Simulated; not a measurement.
# WF5: a trial structure relaxed, part 2 of 3

Where does WF5 go from the start given, CaCu5 type (P6/mmm, No. 191)?

DFT PBE, scalar-relativistic, plane waves, PAW. Earlier steps stand in the parts before.

## 4. Full relaxation (candidate A)

File input.yaml:

```yaml
crystal:
  lattice:
    - [3.981452839, 0.0, 0.0]
    - [-1.9907264195, 3.4480393026, 0.0]
    - [0.0, 0.0, 4.9589528781]
  atoms:
    - { symbol: W, position: [0.0, 0.0, 0.0], spin: 2.04 }
    - { symbol: F, position: [0.3333333333, 0.6666666667, 0.0] }
    - { symbol: F, position: [0.6666666667, 0.3333333333, 0.0] }
    - { symbol: F, position: [0.5, 0.0, 0.5], spin: 0.42 }
    - { symbol: F, position: [0.5, 0.5, 0.5], spin: 0.42 }
    - { symbol: F, position: [0.0, 0.5, 0.5], spin: 0.42 }
basis:
  ecutwfc: 420
kpoints:
  mp_grid: { grid: [12, 12, 8] }
hamiltonian:
  xc: pbe
scf:
  occupations: { method: gaussian, width: 0.1 }
output:
  forces: true
  stress: true
  eigenvalues: true
  populations: true
magnetization:
  spin_polarized: true
relax:
  adjacent_minimum: "off"
  f_tol: 0.01
  max_steps: 80
  cell: { stress_tol: 0.05 }
```

Started as:

```console
> dft run input.yaml --threads 1 --pin off --max-ram 2560MiB --backend cpu --events-out ev --progress --plain --runs-dir out
```

The log of the run:

```text
Warning: RAYON_NUM_THREADS=1 ignored (pool sized by the plan → 1); use --threads N
Engine: dft, x86_64-unknown-linux-gnu
Pseudopotentials: kind: paw
Pseudopotential: W, paw, valence charge 14, recommended cutoff 420 eV (normal), W.paw
Pseudopotential: F, paw, valence charge 7, recommended cutoff 420 eV (normal), F.paw
Functional definition: PBE
  parameter kappa = 0.804
  parameter beta = 0.06672455060314922
  exchange = pbe_x(kappa = kappa, mu = beta*pi^2/3)
  correlation = pbe_c(beta = beta)
Crystal: 6 atoms, lattice volume = 68.078 Å³
Basis set: ecut = 420 eV, 1373 PW (Γ), exchange–correlation on 54×54×72 points (8 copies of the dense FFT grid, shifted against one another)
Bands: 33, of which v1, the nominal top of the filled ones, is band 25 counted from 1 (24 counted from 0)
Symmetry: 24 space group operations
Space group: P6/mmm (ITA 191), of the structure as read, at distance tolerance 4.1e-5 Å
Magnetic group: BNS 191.233 (UNI 1463), of the structure as read, at distance tolerance 4.1e-5 Å
k-points: 95 of 1152
Non-local potential: W, projectors of the file, l = 0: 3, l = 1: 2, l = 2: 2, l = 3: 1
Non-local potential: F, projectors of the file, l = 0: 2, l = 1: 2, l = 2: 1
PAW form: soft (Blöchl's): semilocal exchange-correlation on the pseudo side does not see the compensation charge
PAW one-centre angular grid: W, 590 points (default); XC on 64 Gauss nodes
PAW one-centre angular grid: F, 110 points (default); XC on 64 Gauss nodes
Initial density: superposition of atomic densities (chi_scale 0.1, normalization cell, long waves kept (reshape's long-wave potential 0.13 eV rms))
Starting moments: Σ|m| = 3.3 μB on 4 of 6 sites
Initial wavefunctions: pseudopotential atomic-orbital guess
Functional: x = pbe(κ = 0.804, μ = 0.2195149727645171), c = pbe(β = 0.06672455060314922)
SCF iter   1: F=—  HF=-14413.885791 eV  |F-HF|=—  |Δ(HF+E_count)|=         —  Δρ=5.89e-2 (↑5.89e-2 ↓4.09e-2)  dr2=4.07e0  dr2_m=3.73e-1  M=3.290 μB ∫|m|=3.318 μB  β_m=0.30  ethr=3.10e-3  ⟨swp⟩=6.2  Hψ=27895  notcnv=0
Mixer restart at iter 1: flushing history
preconditioner: auto → Kerker (q_TF=auto, 2.583 Å⁻¹)  [metal: Δε(μ)=0.001 eV  Ē_g=13.074 eV  σ=0.100 eV  W_gap=0.01  n_scr=22 (ndim 8)  ℏωp=28.8 eV  f_vac=0.010  D(μ)=9.04/eV (n_scr^D=120)]
spin=Collinear: Kerker preconditioning applied to the charge; magnetization (m = ρ↑ − ρ↓) channel mixes plain (no charge-response kernel on spin).
SCF iter   2: F=—  HF=-14413.707662 eV  |F-HF|=—  |Δ(HF+E_count)|=   1.78e-1  Δρ=3.90e-2 (↑3.90e-2 ↓2.71e-2)  dr2=1.25e0  dr2_m=2.66e-1  M=3.549 μB ∫|m|=3.572 μB  β_m=0.51  ethr=3.10e-3  ⟨swp⟩=2.0  Hψ=8820  notcnv=0  defer=396
SCF iter   3: F=—  HF=-14414.382986 eV  |F-HF|=—  |Δ(HF+E_count)|=   6.75e-1  Δρ=1.25e-2 (↑1.23e-2 ↓1.25e-2)  dr2=1.08e-1  dr2_m=4.38e-2  M=3.730 μB ∫|m|=3.796 μB  β_m=0.69  ethr=2.55e-3  ⟨swp⟩=2.2  Hψ=7958  notcnv=0  defer=389
SCF iter   4: F=—  HF=-14414.657603 eV  |F-HF|=—  |Δ(HF+E_count)|=         —  Δρ=5.46e-3 (↑4.24e-3 ↓5.46e-3)  dr2=5.73e-2  dr2_m=6.41e-3  M=3.625 μB ∫|m|=3.748 μB  β_m=0.69  ethr=2.21e-4  ⟨swp⟩=2.0  Hψ=12906  notcnv=0  defer=419
Mixer restart at iter 4: flushing history
SCF iter   5: F=—  HF=-14414.661480 eV  |F-HF|=—  |Δ(HF+E_count)|=   3.88e-3  Δρ=2.70e-3 (↑2.67e-3 ↓2.70e-3)  dr2=1.70e-2  dr2_m=2.19e-3  M=3.624 μB ∫|m|=3.746 μB  β_m=0.84  ethr=1.17e-4  ⟨swp⟩=2.4  Hψ=9069  notcnv=0  defer=419
SCF iter   6: F=—  HF=-14414.658387 eV  |F-HF|=—  |Δ(HF+E_count)|=   3.09e-3  Δρ=1.72e-3 (↑1.72e-3 ↓1.38e-3)  dr2=4.94e-3  dr2_m=2.46e-4  M=3.632 μB ∫|m|=3.759 μB  β_m=0.80  ethr=3.47e-5  ⟨swp⟩=2.3  Hψ=10410  notcnv=0  defer=416
SCF iter   7: F=—  HF=-14414.658847 eV  |F-HF|=—  |Δ(HF+E_count)|=   4.60e-4  Δρ=1.78e-3 (↑1.78e-3 ↓6.44e-4)  dr2=2.00e-3  dr2_m=5.74e-4  M=3.633 μB ∫|m|=3.759 μB  β_m=0.90  ethr=1.01e-5  ⟨swp⟩=2.0  Hψ=8871  notcnv=0  defer=417
SCF iter   8: F=—  HF=-14414.659731 eV  |F-HF|=—  |Δ(HF+E_count)|=   8.84e-4  Δρ=7.96e-4 (↑7.96e-4 ↓2.91e-4)  dr2=4.30e-4  dr2_m=1.06e-4  M=3.623 μB ∫|m|=3.750 μB  β_m=0.95  ethr=4.08e-6  ⟨swp⟩=2.0  Hψ=8523  notcnv=0  defer=417
SCF iter   9: F=—  HF=-14414.659758 eV  |F-HF|=—  |Δ(HF+E_count)|=   2.68e-5  Δρ=3.11e-4 (↑2.28e-4 ↓3.11e-4)  dr2=1.10e-4  dr2_m=1.60e-5  M=3.614 μB ∫|m|=3.741 μB  β_m=0.98  ethr=8.78e-7  ⟨swp⟩=2.1  Hψ=8762  notcnv=0  defer=417
SCF iter  10: F=—  HF=-14414.659746 eV  |F-HF|=—  |Δ(HF+E_count)|=   1.28e-5  Δρ=2.46e-4 (↑2.46e-4 ↓6.72e-5)  dr2=2.38e-5  dr2_m=1.39e-5  M=3.614 μB ∫|m|=3.741 μB  β_m=0.96  ethr=2.25e-7  ⟨swp⟩=2.4  Hψ=10259  notcnv=0  defer=417
SCF iter  11: F=—  HF=-14414.659463 eV  |F-HF|=—  |Δ(HF+E_count)|=   2.82e-4  Δρ=1.16e-4 (↑1.16e-4 ↓1.83e-5)  dr2=8.99e-6  dr2_m=2.46e-6  M=3.612 μB ∫|m|=3.739 μB  β_m=0.98  ethr=4.85e-8  ⟨swp⟩=2.0  Hψ=9239  notcnv=0  defer=417
SCF iter  12: F=—  HF=-14414.659465 eV  |F-HF|=—  |Δ(HF+E_count)|=   1.02e-6  Δρ=6.18e-5 (↑6.18e-5 ↓1.21e-5)  dr2=2.32e-6  dr2_m=8.13e-7  M=3.611 μB ∫|m|=3.738 μB  β_m=0.99  ethr=1.83e-8  ⟨swp⟩=1.0  Hψ=6270  notcnv=0  defer=417
SCF iter  13: F=—  HF=-14414.659464 eV  |F-HF|=—  |Δ(HF+E_count)|=   1.22e-7  Δρ=1.61e-5 (↑1.61e-5 ↓5.84e-6)  dr2=2.96e-7  dr2_m=4.00e-8  M=3.610 μB ∫|m|=3.737 μB  β_m=0.99  ethr=4.74e-9  ⟨swp⟩=2.0  Hψ=8509  notcnv=0  defer=417
SCF iter  14: F=—  HF=-14414.659464 eV  |F-HF|=—  |Δ(HF+E_count)|=   5.53e-8  Δρ=4.05e-6 (↑4.05e-6 ↓1.43e-6)  dr2=8.01e-9  dr2_m=2.75e-9  M=3.610 μB ∫|m|=3.737 μB  β_m=1.00  ethr=6.04e-10  ⟨swp⟩=1.6  Hψ=6618  notcnv=0  defer=417
SCF iter  15: F=-14414.659464 eV  HF=-14414.659464 eV  |F-HF|=3.52e-9  |Δ(HF+E_count)|=   5.36e-9  Δρ=1.04e-6 (↑1.04e-6 ↓8.98e-7)  dr2=4.06e-9  dr2_m=1.03e-10  M=3.610 μB ∫|m|=3.737 μB  ethr=1.63e-11  ⟨swp⟩=6.7  Hψ=23067  notcnv=0
SCF 1 converged in 15 iterations: F = -14414.659464 eV  dr2 = 4.06e-9
relax step   1: F+E_penalty+E_count = -14414.65946446 eV  Δ(F+E_penalty+E_count) = +0.000e0 eV  max|allowed force component| = 3.951e-18 eV/Å  Δτ_max = 0.0000 Å  P = -0.353 GPa  Ω = 68.078 Å³  (15 SCF iters, dr2 threshold 1.00e-7 eV, accepted)
[... from here on, the SCF cycles and remarks between the steps are left out ...]
relax step   2: F+E_penalty+E_count = -14414.65904434 eV  Δ(F+E_penalty+E_count) = +4.201e-4 eV  max|allowed force component| = 9.252e-18 eV/Å  Δτ_max = 0.0000 Å  P = -0.169 GPa  Ω = 68.301 Å³  energy of the carried Pulay correction = -1.783e-3 eV  (11 SCF iters, dr2 threshold 6.00e-7 eV, accepted)
relax step   3: F+E_penalty+E_count = -14414.65944671 eV  Δ(F+E_penalty+E_count) = -4.024e-4 eV  max|allowed force component| = 6.939e-18 eV/Å  Δτ_max = 0.0000 Å  P = +0.047 GPa  Ω = 68.232 Å³  energy of the carried Pulay correction = -1.454e-3 eV  (8 SCF iters, dr2 threshold 1.78e-7 eV, accepted)
relax step   4: F+E_penalty+E_count = -14414.65923092 eV  Δ(F+E_penalty+E_count) = +2.158e-4 eV  max|allowed force component| = 9.252e-18 eV/Å  Δτ_max = 0.0000 Å  P = -0.002 GPa  Ω = 68.268 Å³  energy of the carried Pulay correction = -1.674e-3 eV  (9 SCF iters, dr2 threshold 8.01e-9 eV, accepted)
relax step   5: F+E_penalty+E_count = -14414.66113629 eV  Δ(F+E_penalty+E_count) = -1.905e-3 eV  max|allowed force component| = 1.156e-17 eV/Å  Δτ_max = 0.0000 Å  P = +0.047 GPa  Ω = 68.268 Å³  stress off target by 1.46e-1 GPa  SCF on the basis re-selected at this cell (its energy is not comparable with the rows above)  (10 SCF iters)
relax step   6: F+E_penalty+E_count = -14414.66049900 eV  Δ(F+E_penalty+E_count) = +6.373e-4 eV  max|allowed force component| = 9.252e-18 eV/Å  Δτ_max = 0.0000 Å  P = +0.016 GPa  Ω = 68.369 Å³  energy of the carried Pulay correction = -6.985e-4 eV  (8 SCF iters, dr2 threshold 5.33e-8 eV, accepted)
relax step   7: F+E_penalty+E_count = -14414.66119479 eV  Δ(F+E_penalty+E_count) = -6.958e-4 eV  max|allowed force component| = 1.118e-17 eV/Å  Δτ_max = 0.0000 Å  P = +0.023 GPa  Ω = 68.369 Å³  stress off target by 5.20e-2 GPa  SCF on the basis re-selected at this cell (its energy is not comparable with the rows above)  (10 SCF iters)
relax step   8: F+E_penalty+E_count = -14414.66088565 eV  Δ(F+E_penalty+E_count) = +3.091e-4 eV  max|allowed force component| = 6.553e-18 eV/Å  Δτ_max = 0.0000 Å  P = +0.001 GPa  Ω = 68.416 Å³  energy of the carried Pulay correction = -3.171e-4 eV  (8 SCF iters, dr2 threshold 6.75e-9 eV, accepted)
relax step   9: F+E_penalty+E_count = -14414.66122949 eV  Δ(F+E_penalty+E_count) = -3.438e-4 eV  max|allowed force component| = 6.939e-18 eV/Å  Δτ_max = 0.0000 Å  P = +0.004 GPa  Ω = 68.416 Å³  stress off target by 1.17e-2 GPa  SCF on the basis re-selected at this cell (its energy is not comparable with the rows above)  (10 SCF iters)
basis re-selected at this cell: Δ(F+E_penalty+E_count) = -3.438e-4 eV, ΔP = +0.003 GPa vs the last step (what re-selecting the basis moved, of the pressure what is left beyond the Pulay correction that the steps carried, after the strain that the cell walked since its last selection, with what the two solves' SCF thresholds leave and, on support functions, any second-order correction that the steps lacked; it is no measure of the basis error at this ecutwfc). This SCF's stress stands 1.17e-2 GPa from its target on what of the cell is left free (relax.cell.stress_tol is 5.00e-2 GPa) and its largest allowed force component is 6.94e-18 eV/Å (relax.f_tol is 1.00e-2 eV/Å): within both
SCF converged after 10 iterations
Magnetization: 3.6191 μB (26.3096 up, 22.6904 down)
Absolute magnetization: 3.7503 μB (∫|ρ↑−ρ↓|, with the PAW one-centre terms)
Spin contamination: 0.0173 ħ² per cell (⟨S²⟩ above its minimum at these occupations)
Per-site moments (μB) at R_I (Å): [(1.8600223341810744, 0.946046313489176), (-0.004024130079999781, 0.946046313489176), (-0.004024130080000157, 0.946046313489176), (0.2007068531967911, 0.8193001406382432), (0.20070685319679077, 0.8193001406382432), (0.20070685319679055, 0.8193001406382432)]
Free energy (F): -14414.661229 eV
Harris-Foulkes:  -14414.661229 eV  (|F-HF|=1.27e-11)
Internal energy: -14414.628956 eV  (E = F + TS)
E sigma→0 (E₀):  -14414.645092 eV
Entropy (-TS):   -0.032274 eV (-5.379 meV/atom)
Fermi energy:    7.067983 eV
--- Per-component energies (eV) ---
  E_band       = -392.620153
  E_kinetic    = 1465.027044
  E_local      = -3526.322663  (includes V_loc(G=0)·N_el)
  E_nonlocal   = 371.559565
  E_hartree    = 1243.472154
  E_xc         = -657.030336
  E_vxc        = -738.513240  (∫ρ·V_xc dr)
  E_paw        = -9561.699481  (= ΣΔE_a)
  E_vpaw       = -451.325367  (= ΣTr[D̂ρ^β])
  E_aug_tail   = 0.010167  (compensation charges beyond the density's cutoff)
  E_ewald      = -3749.645405
  E_smearing   = -0.032274  (= −TS)
  E_closure    = 0.000000  (closes the sum)
  Σ components = -14414.661229   (vs F -14414.661229, Δ=0.00e0)
--- Forces (eV/Å), atoms counted from 1 ---
  atom   1  W      0.00000000     0.00000000     0.00000000
  atom   2  F      0.00000000     0.00000000     0.00000000
  atom   3  F     -0.00000000    -0.00000000    -0.00000000
  atom   4  F     -0.00000000     0.00000000     0.00000000
  atom   5  F      0.00000000    -0.00000000     0.00000000
  atom   6  F      0.00000000     0.00000000     0.00000000
  max |Σ_I F_I| component: 1.47e-29 eV/Å
--- Stress (GPa, compression-positive) ---
       -0.000215       0.000000      -0.000000
        0.000000      -0.000215       0.000000
       -0.000000       0.000000       0.011713
  P = ⅓ Tr σ = 0.0038 GPa (0.038 kbar)
--- Band table (eV; the first three rows and the last of 190) ---
  k-point 0 ↑: bands = ["-68.7346", "-33.2254", "-33.2254", "-32.6822", "-18.2114", "-16.6611", "-16.5762", "-13.6532", "-13.6532", "-1.4906", "-1.4906", "-0.2689", "0.2744", "1.9278", "1.9278", "2.3861", "2.3861", "2.5505", "3.5485", "4.9638", "4.9638", "6.2562", "6.2562", "6.2840", "6.9295", "7.4541", "7.4541", "8.9902", "9.2654", "9.2654", "15.8203", "19.7047", "19.7047"]
[... 3 lines left out ...]
--- Relaxed structure (6 steps of the walk, 6 accepted, 3 SCFs on fresh bases) ---
  F+E_penalty+E_count = -14414.66122949 eV   max|allowed force component| = 6.939e-18 eV/Å   (the final SCF, on the basis selected at the relaxed cell)
  cell:  # Å, volume = 68.4156 Å³
    - [3.972364318246028, -4.506557552064061e-33, 7.824733676942484e-36]
    - [-1.986182159123014, 3.440168412687912, -1.1233505711174838e-34]
    - [9.745810676755072e-36, -1.5593297082808146e-34, 5.006407318583541]
  atoms:
    - { symbol: W, position: [-6.124378823072606e-35, 2.0509551643660668e-35, -6.434446986835036e-86] }
    - { symbol: F, position: [0.33333333333333337, 0.6666666666666669, -2.6727647100921956e-51] }
    - { symbol: F, position: [0.6666666666666667, 0.33333333333333337, 0.0] }
    - { symbol: F, position: [0.5, 9.454757849914533e-36, 0.5000000000000001] }
    - { symbol: F, position: [0.5, 0.5, 0.5000000000000001] }
    - { symbol: F, position: [1.0105081706330487e-35, 0.5, 0.5000000000000001] }
--- Löwdin populations: 6 sites ---
  site symbol       q [e]    m [muB]
     0      W     12.3431     2.9964
     1      F      7.4170    -0.0118
     2      F      7.4170    -0.0118
     3      F      7.2308     0.2023
     4      F      7.2308     0.2023
     5      F      7.2308     0.2023
  spilling = 0.002668 (of n_electrons = 49.000000)
```

Run time: 2.1 min. Hardware: 1 thread of Intel Xeon 6975P-C (Granite Rapids), shared host; peak memory 0.61 GiB.

Step by step:

```csv
step,E - E(step 1) (eV/cell),largest force component (eV/Å),pressure (GPa),volume (Å³)
1,0.0000,0.0000,-0.35,68.08
2,0.0004,0.0000,-0.17,68.30
3,0.0000,0.0000,0.05,68.23
4,0.0002,0.0000,0.00,68.27
5,-0.0017,0.0000,0.05,68.27
6,-0.0010,0.0000,0.02,68.37
7,-0.0017,0.0000,0.02,68.37
8,-0.0014,0.0000,0.00,68.42
9,-0.0018,0.0000,0.00,68.42
```

Step 1 is the start. Steps 5, 7, 9 each repeat the geometry before them on a plane-wave basis chosen anew, so the energy can jump there without any move.

|  | before | after | change |
| --- | --- | --- | --- |
| a (Å) | 3.981 | 3.972 | -0.2 % |
| b (Å) | 3.981 | 3.972 | -0.2 % |
| c (Å) | 4.959 | 5.006 | +1.0 % |
| volume (Å³/atom) | 11.35 | 11.40 | +0.5 % |
| shortest distance (Å) | 1.991 | 1.986 | -0.2 % |
| space group (0.01 Å) | P6/mmm | P6/mmm | same |

Forces and stress were held to the start's 24 operations: a distortion of lower symmetry was not tested.

Site by site:

```csv
atom,moment in the atom's sphere (μB),Löwdin electrons
W1,1.86,12.34
F2,0.00,7.42
F3,0.00,7.42
F4,0.20,7.23
F5,0.20,7.23
F6,0.20,7.23
```

(Continued in part 3 of 3.)
